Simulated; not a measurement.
# HfZr4C3: testing the lowest cell of a search, part 4 of 4

A search for HfZr4C3 left this cell lowest. How does it stand further tests, what are its properties?

DFT PBE, scalar-relativistic, plane waves, PAW. Earlier steps stand in the parts before.

## (6) The cell scaled to 1.03 of its volume

Input file input.yaml:

```yaml
crystal:
  lattice:
    - [1.6835012163, 0.9719698804, 13.5574994893]
    - [-1.6835012163, 0.9719698804, 13.5574994893]
    - [0.0, -1.9439397609, 13.5574994893]
  atoms:
    - { symbol: Zr, position: [0.3968923589, 0.3968923589, 0.3968923589] }
    - { symbol: Zr, position: [0.6031076411, 0.6031076411, 0.6031076411] }
    - { symbol: Zr, position: [0.1977066691, 0.1977066691, 0.1977066691] }
    - { symbol: Zr, position: [0.8022933309, 0.8022933309, 0.8022933309] }
    - { symbol: Hf, position: [0.0, 0.0, 0.0] }
    - { symbol: C, position: [0.7006117138, 0.7006117138, 0.7006117138] }
    - { symbol: C, position: [0.2993882862, 0.2993882862, 0.2993882862] }
    - { symbol: C, position: [0.5, 0.5, 0.5] }
basis:
  ecutwfc: 420
kpoints:
  mp_grid: { grid: [12, 12, 12] }
hamiltonian:
  xc: pbe
scf:
  occupations: { method: gaussian, width: 0.1 }
output:
  forces: true
  stress: true
  eigenvalues: true
relax:
  adjacent_minimum: "off"
  f_tol: 0.01
  max_steps: 30
  cell: { stress_tol: 0.1, fix: [volume] }
```

Launch:

```bash
> dft run input.yaml --threads 1 --pin off --max-ram 2560MiB --backend cpu --events-out ev --progress --plain --runs-dir out
```

Log:

```text
Warning: RAYON_NUM_THREADS=4 ignored (pool sized by the plan → 1); use --threads N
basis.fft_grid_basis auto: the FFT boxes are laid along the combinations [[1, 0, -1], [0, 1, -1], [0, 0, 1]] of the cell's own vectors, 3.367, 3.367 and 13.696 Å long. The dense box has 24×24×96 points. Along the cell's own vectors, as sized, it would have 96×96×96, 16.00 times as many. Of the 12 symmetry operations that the crystal satisfies within crystal.symmetry.tolerance (time reversal apart; of a slab, those that keep its plane) the dense box along the cell's own vectors carries 12, and the one as laid loses 8 of those. basis.fft_grid_basis: typed keeps the cell's own vectors: state it where this run's energies or levels are differenced outside the engine with another run's, or held beside a run that keeps those vectors.
Engine: dft, aarch64-unknown-linux-gnu
Pseudopotentials: kind: paw
Pseudopotential: Zr, paw, valence charge 12, recommended cutoff 420 eV (normal), Zr.paw
Pseudopotential: Hf, paw, valence charge 26, recommended cutoff 420 eV (normal), Hf.paw
Pseudopotential: C, paw, valence charge 4, recommended cutoff 420 eV (normal), C.paw
Functional definition: PBE
  parameter kappa = 0.804
  parameter beta = 0.06672455060314922
  exchange = pbe_x(kappa = kappa, mu = beta*pi^2/3)
  correlation = pbe_c(beta = beta)
Crystal: 8 atoms, lattice volume = 133.106 Å³
Basis set: ecut = 420 eV, 2601 PW (Γ), FFT grids on a1−a3, a2−a3, a3, exchange–correlation on 48×48×192 points (8 copies of the dense FFT grid, shifted against one another)
Bands: 52, of which v1, the nominal top of the filled ones, is band 43 counted from 1 (42 counted from 0)
Symmetry: 12 space group operations
Space group: R-3m (ITA 166), of the structure as read, at distance tolerance 5.1e-5 Å
k-points: 189 of 1728
Non-local potential: Zr, projectors of the file, l = 0: 3, l = 1: 2, l = 2: 2, l = 3: 2
Non-local potential: Hf, projectors of the file, l = 0: 3, l = 1: 2, l = 2: 2, l = 3: 3
Non-local potential: C, projectors of the file, l = 0: 2, l = 1: 2, l = 2: 1
PAW form: soft (Blöchl's): semilocal exchange-correlation on the pseudo side does not see the compensation charge
PAW one-centre angular grid: Zr, 590 points (default); XC on 64 Gauss nodes
PAW one-centre angular grid: Hf, 590 points (default); XC on 64 Gauss nodes
PAW one-centre angular grid: C, 110 points (default); XC on 64 Gauss nodes
Initial density: superposition of atomic densities (neutral atoms: chi_scale 0, normalization atom), corrected by the library's trained network
Initial wavefunctions: pseudopotential atomic-orbital guess
Functional: x = pbe(κ = 0.804, μ = 0.2195149727645171), c = pbe(β = 0.06672455060314922)
SCF iter   1: F=—  HF=-33215.236655 eV  |F-HF|=—  |Δ(HF+E_count)|=         —  Δρ=7.26e-3  dr2=1.18e0  ethr=1.77e-3  ⟨swp⟩=5.1  Hψ=32525  notcnv=0
preconditioner: auto → Kerker (q_TF=auto, 2.537 Å⁻¹)  [metal: Δε(μ)=0.006 eV  Ē_g=8.312 eV  σ=0.100 eV  W_gap=0.04  n_scr=46 (ndim 8)  ℏωp=21.8 eV  f_vac=0.000  D(μ)=3.20/eV (n_scr^D=8)]
SCF iter   2: F=—  HF=-33215.197864 eV  |F-HF|=—  |Δ(HF+E_count)|=   3.88e-2  Δρ=4.39e-3  dr2=5.06e-1  ethr=1.37e-3  ⟨swp⟩=1.0  Hψ=11340  notcnv=0
SCF iter   3: F=—  HF=-33215.168723 eV  |F-HF|=—  |Δ(HF+E_count)|=   2.91e-2  Δρ=1.54e-3  dr2=2.60e-2  ethr=5.88e-4  ⟨swp⟩=1.6  Hψ=9712  notcnv=0  defer=1
SCF iter   4: F=—  HF=-33215.165258 eV  |F-HF|=—  |Δ(HF+E_count)|=   3.47e-3  Δρ=9.41e-4  dr2=3.21e-3  ethr=3.02e-5  ⟨swp⟩=2.0  Hψ=16322  notcnv=0  defer=87
SCF iter   5: F=—  HF=-33215.164451 eV  |F-HF|=—  |Δ(HF+E_count)|=   8.07e-4  Δρ=3.48e-4  dr2=2.66e-4  ethr=3.74e-6  ⟨swp⟩=2.0  Hψ=16126  notcnv=0  defer=87
SCF iter   6: F=—  HF=-33215.164358 eV  |F-HF|=—  |Δ(HF+E_count)|=   9.34e-5  Δρ=1.20e-4  dr2=3.61e-5  ethr=3.09e-7  ⟨swp⟩=2.0  Hψ=13671  notcnv=0  defer=87
SCF iter   7: F=—  HF=-33215.164372 eV  |F-HF|=—  |Δ(HF+E_count)|=   1.36e-5  Δρ=4.67e-5  dr2=4.49e-6  ethr=4.20e-8  ⟨swp⟩=2.0  Hψ=17763  notcnv=0  defer=411
SCF iter   8: F=—  HF=-33215.164371 eV  |F-HF|=—  |Δ(HF+E_count)|=   9.90e-7  Δρ=1.15e-5  dr2=2.90e-7  ethr=5.22e-9  ⟨swp⟩=2.0  Hψ=17455  notcnv=0  defer=411
SCF iter   9: F=-33215.164371 eV  HF=-33215.164371 eV  |F-HF|=7.30e-8  |Δ(HF+E_count)|=   5.33e-8  Δρ=5.75e-6  dr2=6.99e-8  ethr=1.16e-10  ⟨swp⟩=10.3  Hψ=38951  notcnv=0
SCF 1 converged in 9 iterations: F = -33215.164371 eV  dr2 = 6.99e-8
relax step   1: F+E_penalty+E_count = -33215.16437061 eV  Δ(F+E_penalty+E_count) = +0.000e0 eV  max|allowed force component| = 3.182e-1 eV/Å  Δτ_max = 0.0000 Å  P = -4.862 GPa  Ω = 133.106 Å³  fix = [volume]  reactions: volume -4.862 GPa  (9 SCF iters, dr2 threshold 1.00e-7 eV, accepted)
Basis set: ecut = 420 eV, 2613 PW (Γ), FFT grids on a1−a3, a2−a3, a3, exchange–correlation on 48×48×192 points (8 copies of the dense FFT grid, shifted against one another)
Initial density: handed on by an earlier stage of this run
Initial wavefunctions: those handed on with the density
iter 1 solved again at ethr=7.93e-4 eV; its pass at ethr=3.10e-3 eV (dr2=6.82e-1 eV) is discarded
SCF iter   1: F=—  HF=-33215.194273 eV  |F-HF|=—  |Δ(HF+E_count)|=         —  Δρ=1.07e-2  dr2=6.78e-1  ethr=7.93e-4  ⟨swp⟩=1.1  Hψ=46810  notcnv=0
preconditioner: auto → Kerker (q_TF=auto, 2.537 Å⁻¹)  [metal: Δε(μ)=0.064 eV  Ē_g=8.332 eV  σ=0.100 eV  W_gap=0.35  n_scr=46 (ndim 8)  ℏωp=21.8 eV  f_vac=0.000  D(μ)=2.53/eV (n_scr^D=8)]
SCF iter   2: F=—  HF=-33215.131420 eV  |F-HF|=—  |Δ(HF+E_count)|=   6.29e-2  Δρ=4.73e-3  dr2=2.12e-1  ethr=7.89e-4  ⟨swp⟩=1.6  Hψ=10184  notcnv=0
SCF iter   3: F=—  HF=-33215.105699 eV  |F-HF|=—  |Δ(HF+E_count)|=   2.57e-2  Δρ=2.02e-3  dr2=5.87e-2  ethr=2.47e-4  ⟨swp⟩=1.3  Hψ=9879  notcnv=0
SCF iter   4: F=—  HF=-33215.098451 eV  |F-HF|=—  |Δ(HF+E_count)|=   7.25e-3  Δρ=9.74e-4  dr2=3.73e-3  ethr=6.83e-5  ⟨swp⟩=2.0  Hψ=12009  notcnv=0  defer=5
SCF iter   5: F=—  HF=-33215.097884 eV  |F-HF|=—  |Δ(HF+E_count)|=   5.67e-4  Δρ=4.13e-4  dr2=5.93e-4  ethr=4.34e-6  ⟨swp⟩=2.0  Hψ=17217  notcnv=0  defer=8
SCF iter   6: F=—  HF=-33215.097640 eV  |F-HF|=—  |Δ(HF+E_count)|=   2.44e-4  Δρ=2.30e-4  dr2=9.45e-5  ethr=6.90e-7  ⟨swp⟩=2.0  Hψ=17464  notcnv=0  defer=8
SCF iter   7: F=—  HF=-33215.097625 eV  |F-HF|=—  |Δ(HF+E_count)|=   1.51e-5  Δρ=6.42e-5  dr2=1.31e-5  ethr=1.10e-7  ⟨swp⟩=2.0  Hψ=17469  notcnv=0  defer=8
SCF iter   8: F=—  HF=-33215.097624 eV  |F-HF|=—  |Δ(HF+E_count)|=   9.75e-7  Δρ=2.52e-5  dr2=1.83e-6  ethr=1.52e-8  ⟨swp⟩=2.0  Hψ=17501  notcnv=0  defer=8
SCF iter   9: F=-33215.097623 eV  HF=-33215.097624 eV  |F-HF|=2.39e-7  |Δ(HF+E_count)|=   3.06e-7  Δρ=1.09e-5  dr2=2.88e-7  ethr=9.30e-10  ⟨swp⟩=10.7  Hψ=37813  notcnv=0
SCF 2 converged in 9 iterations: F = -33215.097623 eV  dr2 = 2.88e-7
relax step   2: F+E_penalty+E_count = -33215.09762346 eV  Δ(F+E_penalty+E_count) = +6.675e-2 eV  max|allowed force component| = 7.449e-1 eV/Å  Δτ_max = 0.1007 Å  P = -0.693 GPa  Ω = 133.106 Å³  energy of the carried Pulay correction = +3.382e-17 eV  fix = [volume]  (9 SCF iters, dr2 threshold 8.00e-7 eV, rejected (line search))
Basis set: ecut = 420 eV, 2607 PW (Γ), FFT grids on a1−a3, a2−a3, a3, exchange–correlation on 48×48×192 points (8 copies of the dense FFT grid, shifted against one another)
iter 1 solved again at ethr=4.75e-4 eV; its pass at ethr=3.10e-3 eV (dr2=4.08e-1 eV) is discarded
SCF iter   1: F=—  HF=-33215.230774 eV  |F-HF|=—  |Δ(HF+E_count)|=         —  Δρ=7.85e-3  dr2=4.12e-1  ethr=4.75e-4  ⟨swp⟩=1.0  Hψ=40010  notcnv=0
preconditioner: auto → Kerker (q_TF=auto, 2.537 Å⁻¹)  [metal: Δε(μ)=0.002 eV  Ē_g=8.040 eV  σ=0.100 eV  W_gap=0.01  n_scr=46 (ndim 8)  ℏωp=21.8 eV  f_vac=0.000  D(μ)=4.17/eV (n_scr^D=34)]
SCF iter   2: F=—  HF=-33215.195003 eV  |F-HF|=—  |Δ(HF+E_count)|=   3.58e-2  Δρ=3.50e-3  dr2=1.27e-1  ethr=4.75e-4  ⟨swp⟩=1.4  Hψ=10022  notcnv=0
SCF iter   3: F=—  HF=-33215.180981 eV  |F-HF|=—  |Δ(HF+E_count)|=   1.40e-2  Δρ=1.31e-3  dr2=2.51e-2  ethr=1.48e-4  ⟨swp⟩=1.5  Hψ=10047  notcnv=0
SCF iter   4: F=—  HF=-33215.178172 eV  |F-HF|=—  |Δ(HF+E_count)|=   2.81e-3  Δρ=5.85e-4  dr2=1.01e-3  ethr=2.92e-5  ⟨swp⟩=2.0  Hψ=11161  notcnv=0
SCF iter   5: F=—  HF=-33215.177987 eV  |F-HF|=—  |Δ(HF+E_count)|=   1.85e-4  Δρ=2.60e-4  dr2=2.20e-4  ethr=1.18e-6  ⟨swp⟩=2.0  Hψ=17269  notcnv=0
SCF iter   6: F=—  HF=-33215.177878 eV  |F-HF|=—  |Δ(HF+E_count)|=   1.09e-4  Δρ=1.21e-4  dr2=2.93e-5  ethr=2.56e-7  ⟨swp⟩=2.0  Hψ=17846  notcnv=0
SCF iter   7: F=—  HF=-33215.177883 eV  |F-HF|=—  |Δ(HF+E_count)|=   5.08e-6  Δρ=4.11e-5  dr2=3.82e-6  ethr=3.41e-8  ⟨swp⟩=2.0  Hψ=17853  notcnv=0
SCF iter   8: F=—  HF=-33215.177884 eV  |F-HF|=—  |Δ(HF+E_count)|=   1.06e-6  Δρ=9.18e-6  dr2=2.99e-7  ethr=4.45e-9  ⟨swp⟩=2.0  Hψ=17780  notcnv=0
SCF iter   9: F=—  HF=-33215.177884 eV  |F-HF|=—  |Δ(HF+E_count)|=   2.37e-8  Δρ=4.10e-6  dr2=3.37e-8  ethr=3.48e-10  ⟨swp⟩=2.0  Hψ=15543  notcnv=0
SCF iter  10: F=—  HF=-33215.177884 eV  |F-HF|=—  |Δ(HF+E_count)|=   7.97e-9  Δρ=2.09e-6  dr2=7.83e-9  ethr=3.91e-11  ⟨swp⟩=2.0  Hψ=17849  notcnv=0
SCF iter  11: F=—  HF=-33215.177884 eV  |F-HF|=—  |Δ(HF+E_count)|=   1.42e-9  Δρ=5.79e-7  dr2=8.53e-10  ethr=9.11e-12  ⟨swp⟩=2.0  Hψ=12854  notcnv=0
SCF iter  12: F=-33215.177884 eV  HF=-33215.177884 eV  |F-HF|=4.37e-11  |Δ(HF+E_count)|=  2.18e-11  Δρ=1.95e-7  dr2=7.44e-11  ethr=1.00e-12  ⟨swp⟩=6.6  Hψ=33508  notcnv=0
SCF 3 converged in 12 iterations: F = -33215.177884 eV  dr2 = 7.44e-11
relax step   3: F+E_penalty+E_count = -33215.17788390 eV  Δ(F+E_penalty+E_count) = -1.351e-2 eV  max|allowed force component| = 5.779e-2 eV/Å  Δτ_max = 0.0291 Å  P = -3.693 GPa  Ω = 133.106 Å³  energy of the carried Pulay correction = -1.691e-17 eV  fix = [volume]  reactions: volume -3.693 GPa  (12 SCF iters, accepted)
iter 1 solved again at ethr=7.39e-7 eV; its pass at ethr=3.10e-3 eV (dr2=6.35e-4 eV) is discarded
SCF iter   1: F=—  HF=-33215.178912 eV  |F-HF|=—  |Δ(HF+E_count)|=         —  Δρ=3.03e-4  dr2=6.34e-4  ethr=7.39e-7  ⟨swp⟩=2.1  Hψ=42468  notcnv=0
preconditioner: auto → Kerker (q_TF=auto, 2.537 Å⁻¹)  [metal: Δε(μ)=0.007 eV  Ē_g=8.170 eV  σ=0.100 eV  W_gap=0.04  n_scr=46 (ndim 8)  ℏωp=21.8 eV  f_vac=0.000  D(μ)=3.68/eV (n_scr^D=20)]
SCF iter   2: F=—  HF=-33215.178875 eV  |F-HF|=—  |Δ(HF+E_count)|=   3.70e-5  Δρ=1.79e-4  dr2=2.75e-4  ethr=7.37e-7  ⟨swp⟩=1.0  Hψ=9828  notcnv=0
SCF iter   3: F=—  HF=-33215.178854 eV  |F-HF|=—  |Δ(HF+E_count)|=   2.10e-5  Δρ=5.76e-5  dr2=2.70e-5  ethr=3.19e-7  ⟨swp⟩=2.4  Hψ=12141  notcnv=0
SCF iter   4: F=—  HF=-33215.178850 eV  |F-HF|=—  |Δ(HF+E_count)|=   4.72e-6  Δρ=3.24e-5  dr2=3.43e-6  ethr=3.14e-8  ⟨swp⟩=2.0  Hψ=16120  notcnv=0
SCF iter   5: F=-33215.178849 eV  HF=-33215.178849 eV  |F-HF|=3.16e-7  |Δ(HF+E_count)|=   7.53e-7  Δρ=1.67e-5  dr2=4.03e-7  ethr=6.49e-10  ⟨swp⟩=3.9  Hψ=36685  notcnv=0
the search or the solves at the SCF's close seem to have found levels that the self-consistency loop had missed (the run counts 1). By its estimate they hold under 1e-12 electrons; where the run keeps them, the occupations were computed again with them
SCF 4 converged in 5 iterations: F = -33215.178849 eV  dr2 = 4.03e-7
relax step   4: F+E_penalty+E_count = -33215.17884867 eV  Δ(F+E_penalty+E_count) = -9.648e-4 eV  max|allowed force component| = 1.847e-2 eV/Å  Δτ_max = 0.0033 Å  P = -3.671 GPa  Ω = 133.106 Å³  energy of the carried Pulay correction = +3.382e-17 eV  fix = [volume]  reactions: volume -3.671 GPa  (5 SCF iters, dr2 threshold 5.58e-7 eV, accepted)
Step cancelled. What follows is not a result of the run: it is the report of the last solve that finished, which converged after 5 SCF iterations.
Free energy (F): -33215.178849 eV
Harris-Foulkes:  -33215.178849 eV  (|F-HF|=3.16e-7)
Internal energy: -33215.160353 eV  (E = F + TS)
E sigma→0 (E₀):  -33215.169601 eV
Entropy (-TS):   -0.018496 eV (-2.312 meV/atom)
Fermi energy:    14.483500 eV
--- Per-component energies (eV) ---
  E_band       = -372.936271
  E_kinetic    = 2016.145111
  E_local      = -13168.057847  (includes V_loc(G=0)·N_el)
  E_nonlocal   = -848.785846
  E_hartree    = 5876.193992
  E_xc         = -1092.381513
  E_vxc        = -1210.728551  (∫ρ·V_xc dr)
  E_paw        = -19037.991719  (= ΣΔE_a)
  E_vpaw       = 1086.143789  (= ΣTr[D̂ρ^β])
  E_aug_tail   = 0.000115  (compensation charges beyond the density's cutoff)
  E_ewald      = -6960.282645
  E_smearing   = -0.018496  (= −TS)
  E_closure    = 0.000000  (closes the sum)
  Σ components = -33215.178849   (vs F -33215.178849, Δ=0.00e0)
--- Forces (eV/Å), atoms counted from 1 ---
  atom   1  Zr     0.00000000     0.00000000    -0.00905489
  atom   2  Zr     0.00000000    -0.00000000     0.00905489
  atom   3  Zr     0.00000000    -0.00000000     0.00159178
  atom   4  Zr     0.00000000     0.00000000    -0.00159178
  atom   5  Hf    -0.00000000     0.00000000     0.00000000
  atom   6  C      0.00000000    -0.00000000     0.01847457
  atom   7  C      0.00000000     0.00000000    -0.01847457
  atom   8  C      0.00000000     0.00000000     0.00000000
  max |Σ_I F_I| component: 3.47e-18 eV/Å
--- Stress (GPa, compression-positive) ---
       -3.793814       0.000000       0.000000
        0.000000      -3.793814       0.000000
        0.000000       0.000000      -3.792860
  P = ⅓ Tr σ = -3.7935 GPa (-37.935 kbar)
--- Band table (eV; the first three rows and the last of 189) ---
  k-point 0: bands = ["-46.9198", "-34.2212", "-34.2015", "-34.1961", "-34.1277", "-15.7476", "-15.4426", "-15.4426", "-12.6568", "-12.3443", "-12.3324", "-12.0157", "-12.0055", "-12.0055", "-11.9989", "-11.9989", "-11.9858", "-11.9858", "-11.9155", "-11.9155", "3.0126", "3.0471", "3.1161", "3.1230", "3.1230", "3.1410", "3.1410", "3.1770", "4.0193", "4.6838", "8.9655", "9.5086", "11.3397", "11.4313", "11.4313", "11.7521", "11.7521", "12.5049", "12.6502", "12.6502", "13.2805", "14.8885", "15.2335", "15.2335", "15.5178", "15.5178", "15.6639", "16.5394", "16.5394", "16.9486", "16.9486", "17.2661"]
  k-point 1: bands = ["-46.9184", "-34.2162", "-34.1977", "-34.1924", "-34.1253", "-15.7418", "-15.4715", "-15.4490", "-12.6453", "-12.3419", "-12.3278", "-12.0581", "-12.0406", "-12.0350", "-12.0164", "-12.0080", "-11.9962", "-11.9870", "-11.9453", "-11.9184", "3.0517", "3.0647", "3.1177", "3.1246", "3.1394", "3.1407", "3.1740", "3.1821", "4.0817", "4.6982", "9.1210", "9.6571", "10.9904", "11.4390", "11.4876", "11.7743", "11.7877", "12.2190", "12.6369", "12.8709", "13.2483", "14.8341", "15.0239", "15.1788", "15.3345", "15.6451", "15.7089", "16.2793", "16.3555", "16.5260", "17.0505", "17.0561"]
  k-point 2: bands = ["-46.9148", "-34.2022", "-34.1872", "-34.1820", "-34.1191", "-15.7258", "-15.5496", "-15.4666", "-12.6154", "-12.3362", "-12.3208", "-12.1598", "-12.1372", "-12.1332", "-12.0480", "-12.0313", "-12.0257", "-12.0217", "-11.9916", "-11.9289", "3.0634", "3.0836", "3.1222", "3.1288", "3.1351", "3.1399", "3.1662", "3.4711", "4.2408", "4.7191", "9.5280", "10.0311", "10.7533", "10.9912", "11.5477", "11.6184", "11.8648", "12.0648", "12.5904", "13.0515", "13.2172", "14.3750", "14.5094", "14.7799", "15.6165", "15.6187", "15.9119", "15.9543", "16.2227", "16.4064", "17.0227", "17.1347"]
  k-point 188: bands = ["-46.9198", "-34.2213", "-34.2012", "-34.1964", "-34.1277", "-15.7476", "-15.4426", "-15.4426", "-12.6538", "-12.3833", "-12.2932", "-12.0190", "-12.0051", "-12.0051", "-11.9996", "-11.9996", "-11.9855", "-11.9855", "-11.9156", "-11.9156", "3.0156", "3.0471", "3.1161", "3.1230", "3.1230", "3.1410", "3.1410", "3.1770", "4.0070", "4.6950", "8.9341", "9.5551", "11.2709", "11.4285", "11.4285", "11.7576", "11.7576", "12.6456", "12.6456", "12.8224", "12.9479", "15.0990", "15.3377", "15.3377", "15.3815", "15.3815", "15.5036", "16.5894", "16.5894", "17.1374", "17.1374", "17.1404"]
End of that report.
Error: SIGTERM received: cancelled by the caller after 4 completed ionic steps
```

Run time: 5.3 min. Hardware: 1 thread of Arm Neoverse V2, shared host.

The run hit its time limit, so its numbers aren't used.

## (7) Powder pattern

Computed from the final cell, indexed on its conventional cell:

Cu Kα1 powder pattern (kinematic, no thermal factors).
```csv
2θ (°),relative intensity,assignment
13.18,19,0 0 6
31.03,2,1 0 1
31.27,2,1 0 -2
32.23,3,1 0 4
32.93,100,1 0 -5
33.34,31,0 0 15
34.73,2,1 0 7
35.82,3,1 0 -8
38.33,82,1 0 10
39.73,4,1 0 -11
42.78,3,1 0 13
47.36,1,0 0 21
47.91,4,1 0 16
55.04,29,2 -1 0
55.50,2,2 -1 3
55.60,26,1 0 -20
56.87,3,2 -1 6
61.93,1,1 0 -23
65.65,14,2 0 5
65.90,27,2 -1 15
66.40,12,1 0 25
68.71,2,1 0 -26
69.06,14,2 0 -10
70.03,4,0 0 30
70.37,1,2 -1 18
75.50,2,2 -1 21
75.92,1,2 0 -16
81.11,2,1 0 31
82.07,8,2 0 20
```

## (8) Outcome

This closing draws on all 4 parts.

```
                 quantity                                                                                                    value
        lowest cell found  space group R-3m (No. 166), a = 3.334 Å, b = 3.334 Å, c = 40.274 Å, α = 90.00°, β = 90.00°, γ = 120.00°
                   volume                                                                                            16.15 Å³/atom
 energy over the elements                                                                                            -0.71 eV/atom
                      gap                                                                                             none (metal)
states at the Fermi level                                                                                     3.38 per eV per cell
            Bader charges                                                          Zr +1.09 to +1.14, Hf +1.86, C -2.17 to -2.08 e
```

What this shows: No phonon check of the final cell was finished. There is no gap at this level. Of the projected weight within 0.25 eV of the Fermi level, the largest part is Zr 4d (81 %). Bader charges reach 2.2 e, so charge transfer in this metal is strong. The energy over the elements is uncorrected, from the elements' standard structures. It is the lowest found among small cells, not a proven ground state. Spin-orbit coupling is left out, which matters for the bands of Hf.
